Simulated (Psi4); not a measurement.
**Be2S2 ((BeS)2 ring) at MP2/aug-pcseg-2 (density fitting, density fitting for correlation, sweep point 3)**

Aim: the vertical ionisation energy of Be2S2 ((BeS)2 ring) at MP2/aug-pcseg-2 (density fitting, density fitting for correlation, sweep point 3), from 2 runs. 

The calculation is run with Psi4 1.11.

## 1. The system as given

Be2S2: 4 atoms, total charge 0, spin state singlet. The shape comes from GFN2-xTB, which is rough for such elements, and wasn't checked as a minimum.

Bond lengths: Be1–S2 1.971 Å, S2–Be3 1.976 Å, Be1–S4 1.975 Å, Be3–S4 1.972 Å. Angles: Be1–S2–Be3 60.4°, S2–Be1–S4 119.6°, S2–Be3–S4 119.6°, Be1–S4–Be3 60.4°.

## 2. A single-point energy at MP2/aug-pcseg-2 (density fitting, density fitting for correlation, sweep point 3)

job.dat reads:

```
memory 1600 mb

molecule mol {
  0 1
  Be    -0.30917809     0.86632604    -1.63465089
  S      2.92523935     1.34486139     0.14913719
  Be     0.30906471    -0.86632604     1.63616267
  S     -2.92512597    -1.34486139    -0.15064897
  units bohr
  symmetry c1
}

set {
  basis           aug-pcseg-2
  puream          true
  scf_type        df
  num_frozen_docc 10
}

E, wfn = energy("mp2", return_wfn=True)
```

The run is started by

```console
$ psi4 -n 1 job.dat job.out
```

job.out:

```text
[...]
  Running in c1 symmetry.
[...]
  Nuclear repulsion =  112.621846784289176
[...]
  Multiplicity = 1
[...]
  Nalpha       = 20
  Nbeta        = 20
[...]
    Number of basis functions: 148
[...]
   @DF-RHF iter   1:  -824.39253371562347   -7.96171e-01   2.80482e-03 ADIIS/DIIS
[...]
   @DF-RHF iter  10:  -824.48871967937123   -3.08091e-11   6.78100e-09 DIIS
[...]
    Orbital Energies [Eh]
    ---------------------
    Doubly Occupied:
       1A    -91.872672     2A    -91.872670     3A     -8.914896
       4A     -8.914890     5A     -6.597316     6A     -6.597313
       7A     -6.597075     8A     -6.597073     9A     -6.596735
      10A     -6.596733    11A     -4.743794    12A     -4.743092
      13A     -0.926855    14A     -0.892493    15A     -0.508063
      16A     -0.430454    17A     -0.415968    18A     -0.403352
      19A     -0.402250    20A     -0.343089
[...]
  @DF-RHF Final Energy:  -824.48871967937123
   => Energetics <=
    Nuclear Repulsion Energy =            112.6218467842891755
    One-Electron Energy =               -1364.2875703895915649
    Two-Electron Energy =                 427.1770039259311602
    Total Energy =                       -824.4887196793713429
[...]
 Multipole Moments:
 ------------------------------------------------------------------------------------
     Multipole            Electronic (a.u.)      Nuclear  (a.u.)        Total (a.u.)
 ------------------------------------------------------------------------------------
 L = 1.  Multiply by 2.5417464519 to convert [e a0] to [Debye]
 Dipole X            :         -0.0000989            0.0000902           -0.0000087
 Dipole Y            :         -0.0004084           -0.0000000           -0.0004084
 Dipole Z            :          0.0033571           -0.0012030            0.0021541
 Magnitude           :                                                    0.0021925
[...]
```

It took 8.1 s on 1 thread of AMD EPYC, shared host; peak memory 0.27 GiB.

## 3. The doublet cation

input.in reads:

```
memory 1600 mb

molecule system {
  1 2
  Be    -0.30917809     0.86632604    -1.63465089
  S      2.92523935     1.34486139     0.14913719
  Be     0.30906471    -0.86632604     1.63616267
  S     -2.92512597    -1.34486139    -0.15064897
  units bohr
  symmetry c1
}

set reference uhf
set puream true
set scf_type df
set num_frozen_docc 10
set maxiter 150

energy("mp2/aug-pcseg-2")
```

The run is started by

```console
$ psi4 input.in input.out -n 1
```

input.out:

```text
[...]
  Running in c1 symmetry.
[...]
  Nuclear repulsion =  112.621846784289176
[...]
  Multiplicity = 2
[...]
  Nalpha       = 20
  Nbeta        = 19
[...]
    Number of basis functions: 148
[...]
   @DF-UHF iter   1:  -824.13275197727410   -5.36390e-01   1.90211e-03 ADIIS/DIIS
[...]
   @DF-UHF iter  16:  -824.18857748702419   -3.69482e-11   9.34909e-09 DIIS
[...]
   @S^2 Observed:                9.048368250E-01
[...]
    Orbital Energies [Eh]
    ---------------------
    Alpha Occupied:
       1A    -92.139648     2A    -92.139604     3A     -9.180031
       4A     -9.179987     5A     -6.872974     6A     -6.872925
       7A     -6.859541     8A     -6.859498     9A     -6.859390
      10A     -6.859347    11A     -4.959992    12A     -4.959307
      13A     -1.193798    14A     -1.165835    15A     -0.746815
      16A     -0.677125    17A     -0.666413    18A     -0.659589
      19A     -0.644133    20A     -0.638799
    Alpha Virtual:
      21A     -0.181829    22A     -0.129326    23A     -0.102622
      24A     -0.087791    25A     -0.076354    26A     -0.069901
[...]
  @DF-UHF Final Energy:  -824.18857748702419
   => Energetics <=
    Nuclear Repulsion Energy =            112.6218467842891755
    One-Electron Energy =               -1354.4191469313591369
    Two-Electron Energy =                 417.6087226600457711
    Total Energy =                       -824.1885774870243040
  UHF NO Occupations:
  HONO-2 :   18  A 1.9973889
  HONO-1 :   19  A 1.9280742
[...]
 Multipole Moments:
 ------------------------------------------------------------------------------------
     Multipole            Electronic (a.u.)      Nuclear  (a.u.)        Total (a.u.)
 ------------------------------------------------------------------------------------
 L = 1.  Multiply by 2.5417464519 to convert [e a0] to [Debye]
 Dipole X            :          0.0004684            0.0000902            0.0005586
 Dipole Y            :         -0.0001484           -0.0000000           -0.0001484
 Dipole Z            :          0.0035297           -0.0012030            0.0023267
 Magnitude           :                                                    0.0023975
[...]
```

It took 9.3 s on 1 thread of AMD EPYC, shared host; peak memory 0.27 GiB.

## 4. What came out

At MP2/aug-pcseg-2 (density fitting, density fitting for correlation, sweep point 3), 10 core orbitals frozen:

| quantity | value |
| --- | --- |
| singlet Be2S2: total energy | -824.90079 Eh |
| singlet Be2S2: HOMO energy (Hartree–Fock orbitals) | -9.34 eV |
| singlet Be2S2: LUMO energy (Hartree–Fock orbitals) | -0.43 eV |
| singlet Be2S2: HOMO–LUMO gap (Hartree–Fock orbitals) | 8.91 eV |
| singlet Be2S2: correlation energy (10 core orbitals frozen) | -412.1 mEh |
| doublet cation: total energy | -824.56212 Eh |
| doublet cation: HOMO energy (Hartree–Fock orbitals) (highest over α and β) | -14.58 eV |
| doublet cation: LUMO energy (Hartree–Fock orbitals) (lowest over α and β) | -7.07 eV |
| doublet cation: correlation energy (10 core orbitals frozen) | -373.5 mEh |
| doublet cation: ⟨S²⟩ of the reference determinant | 0.905 |
| vertical ionisation energy (to the doublet cation) | 9.215 eV |

**Reading.** The vertical ionisation energy comes to 9.22 eV (213 kcal/mol). ⟨S²⟩ (doublet cation) is 0.90 where a pure doublet has 0.75: the reference is spin-contaminated.
